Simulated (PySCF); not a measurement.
# GaCl (SMILES [Cl][Ga]): SCS-MP2/cc-pVTZ

What is the energy change on altering one bond length of GaCl at SCS-MP2/cc-pVTZ? 

Program for the calculation: PySCF 2.14.0.

4 further runs of the same task are left out: 4 set aside as unsound or not needed.

**1. The molecule**

GaCl: 2 atoms, total charge 0, spin state singlet. SMILES: `[Cl][Ga]`. The shape is that of a PBE0-D4/def2-TZVP optimisation.

Bond lengths: Cl1–Ga2 2.216 Å.

**2. The energy at SCS-MP2/cc-pVTZ**

The input, run.py:

```python
from pyscf import gto, mp

mol = gto.M(
    atom='Cl -0.000000 0.000000 -0.023560; Ga 0.000000 -0.000000 2.192160',
    max_memory=1860,
    basis='cc-pvtz',
    verbose=4,
)

mf = mol.RHF()
mf.conv_tol = 1e-10
mf.kernel()
if not mf.converged:
    mf = mf.newton().run(mf.mo_coeff, mf.mo_occ)

pt = mp.MP2(mf, frozen=14).run()
etot = mf.e_tot + 1.2 * pt.e_corr_os + pt.e_corr_ss / 3
print('Final energy', etot)
```

Run with:

```
OMP_NUM_THREADS=1 python run.py
```

Log:

```text
PySCF version 2.14.0

[INPUT] num. atoms = 2
[INPUT] num. electrons = 48
[INPUT] charge = 0
[INPUT] spin (= nelec alpha-beta = 2S) = 0
[INPUT] symmetry False subgroup None
[INPUT] Mole.unit = angstrom
[INPUT] Symbol           X                Y                Z      unit          X                Y                Z       unit  Magmom
[INPUT]  1 Cl     0.000000000000   0.000000000000  -0.023560000000 AA    0.000000000000   0.000000000000  -0.044521947495 Bohr   0.0
[INPUT]  2 Ga     0.000000000000   0.000000000000   2.192160000000 AA    0.000000000000   0.000000000000   4.142582021227 Bohr   0.0

nuclear repulsion = 125.862649682649
number of shells = 19
number of NR pGTOs = 170
number of NR cGTOs = 77
basis = cc-pvtz
ecp = {}

******** <class 'pyscf.scf.hf.RHF'> ********
method = RHF
initial guess = minao
damping factor = 0
level_shift factor = 0
DIIS = <class 'pyscf.scf.diis.CDIIS'>
diis_start_cycle = 1
diis_space = 8
diis_damp = 0
SCF conv_tol = 1e-10
SCF conv_tol_grad = None
SCF max_cycles = 50
direct_scf = True
direct_scf_tol = 1e-13
Set gradient conv threshold to 1e-05
Initial guess from minao.
init E= -2382.25957311201
  HOMO = -0.275834132126458  LUMO = 0.0213090352123863  gap/eV = 8.08568
cycle= 1 E= -2382.84545833362  delta_E= -0.586  |g|= 0.288  |ddm|= 0.95
  HOMO = -0.346434735509296  LUMO = 0.013808396708319  gap/eV = 9.80271
cycle= 2 E= -2382.8738260704  delta_E= -0.0284  |g|= 0.16  |ddm|= 0.44
  HOMO = -0.352610271273575  LUMO = 0.0288732111546042  gap/eV = 10.38069
cycle= 3 E= -2382.87958471742  delta_E= -0.00576  |g|= 0.0206  |ddm|= 0.141
  HOMO = -0.351461144441076  LUMO = 0.0323252466914876  gap/eV = 10.44336
cycle= 4 E= -2382.8798980464  delta_E= -0.000313  |g|= 0.00706  |ddm|= 0.0548
  HOMO = -0.350901397852466  LUMO = 0.032491805861485  gap/eV = 10.43266
cycle= 5 E= -2382.87993471444  delta_E= -3.67e-05  |g|= 0.00254  |ddm|= 0.0215
  HOMO = -0.351017663319529  LUMO = 0.0322894413522988  gap/eV = 10.43032
cycle= 6 E= -2382.87993821122  delta_E= -3.5e-06  |g|= 0.000635  |ddm|= 0.00605
  HOMO = -0.350984396588323  LUMO = 0.0322401556662813  gap/eV = 10.42807
cycle= 7 E= -2382.87993869222  delta_E= -4.81e-07  |g|= 0.000166  |ddm|= 0.00207
  HOMO = -0.350960338826132  LUMO = 0.0322421122744139  gap/eV = 10.42747
cycle= 8 E= -2382.87993872329  delta_E= -3.11e-08  |g|= 2.65e-05  |ddm|= 0.000474
  HOMO = -0.350953303334912  LUMO = 0.0322468044440565  gap/eV = 10.42741
cycle= 9 E= -2382.87993872367  delta_E= -3.82e-10  |g|= 6.97e-06  |ddm|= 6.82e-05
  HOMO = -0.350953754383876  LUMO = 0.0322464219950593  gap/eV = 10.42741
cycle= 10 E= -2382.87993872369  delta_E= -2.23e-11  |g|= 1.17e-06  |ddm|= 1.66e-05
  HOMO = -0.350953861999819  LUMO = 0.0322463038510824  gap/eV = 10.42741
Extra cycle  E= -2382.87993872369  delta_E=    0  |g|= 4.35e-07  |ddm|= 2.22e-06
converged SCF energy = -2382.87993872369

******** <class 'pyscf.mp.mp2.RMP2'> ********
nocc = 10, nmo = 63
frozen orbitals 14
E(RMP2) = -2383.19057277108  E_corr = -0.310634047382419
E(SCS-RMP2) = -2383.18154126607  E_corr = -0.301602542379624
E_corr(same-spin) = -0.0821057474760909
E_corr(oppo-spin) = -0.228528299906328
Final energy -2383.181541266073
```

It took 2.1 s on 1 thread of Arm Neoverse V1, shared host; peak memory 0.16 GiB.

**3. The distorted shape**

The input, run.py:

```python
from pyscf import gto, scf, mp

mol = gto.M(
    atom='''
Cl       0.000000       0.000000      -1.796140
Ga       0.000000       0.000000       2.192160
''',
    max_memory=1860,
    basis='cc-pvtz',
    verbose=3,
    charge=0,
)

myscf = scf.RHF(mol)
myscf.conv_tol = 1e-10
myscf.kernel()
if not myscf.converged:
    myscf = myscf.newton().run(myscf.mo_coeff, myscf.mo_occ)

pt = mp.MP2(myscf, frozen=14).run()
etot = myscf.e_tot + 1.2 * pt.e_corr_os + pt.e_corr_ss / 3
print('E = %.10f Eh' % etot)
```

Run with:

```
OMP_NUM_THREADS=1 python run.py
```

Log:

```text
converged SCF energy = -2382.77145199259
E(RMP2) = -2383.06634606382  E_corr = -0.294894071231123
E(SCS-RMP2) = -2383.0611990542  E_corr = -0.289747061607385
E = -2383.0611990542 Eh
```

It took 2.1 s on 1 thread of Arm Neoverse V1, shared host; peak memory 0.16 GiB.

**4. Results**

At SCS-MP2/cc-pVTZ, 14 core orbitals frozen:

```
                                                           quantity           value
                                          first shape: total energy  -2383.18154 Eh
                  first shape: dipole moment (Hartree–Fock density)          2.39 D
                   first shape: HOMO energy (Hartree–Fock orbitals)        -9.55 eV
                   first shape: LUMO energy (Hartree–Fock orbitals)         0.88 eV
                 first shape: HOMO–LUMO gap (Hartree–Fock orbitals)        10.43 eV
          first shape: correlation energy (14 core orbitals frozen)      -301.6 mEh
                                      distorted shape: total energy  -2383.06120 Eh
              distorted shape: dipole moment (Hartree–Fock density)         15.43 D
               distorted shape: HOMO energy (Hartree–Fock orbitals)        -7.97 eV
               distorted shape: LUMO energy (Hartree–Fock orbitals)        -1.47 eV
             distorted shape: HOMO–LUMO gap (Hartree–Fock orbitals)         6.49 eV
      distorted shape: correlation energy (14 core orbitals frozen)      -289.7 mEh
energy change with the Cl1–Ga2 bond stretched from 2.216 to 3.988 Å        3.275 eV
```

What this shows: With the Cl1–Ga2 bond stretched from 2.216 to 3.988 Å the energy rises by 3.27 eV (316 kJ/mol). The first shape isn't relaxed at this level, so the change isn't measured from a minimum.
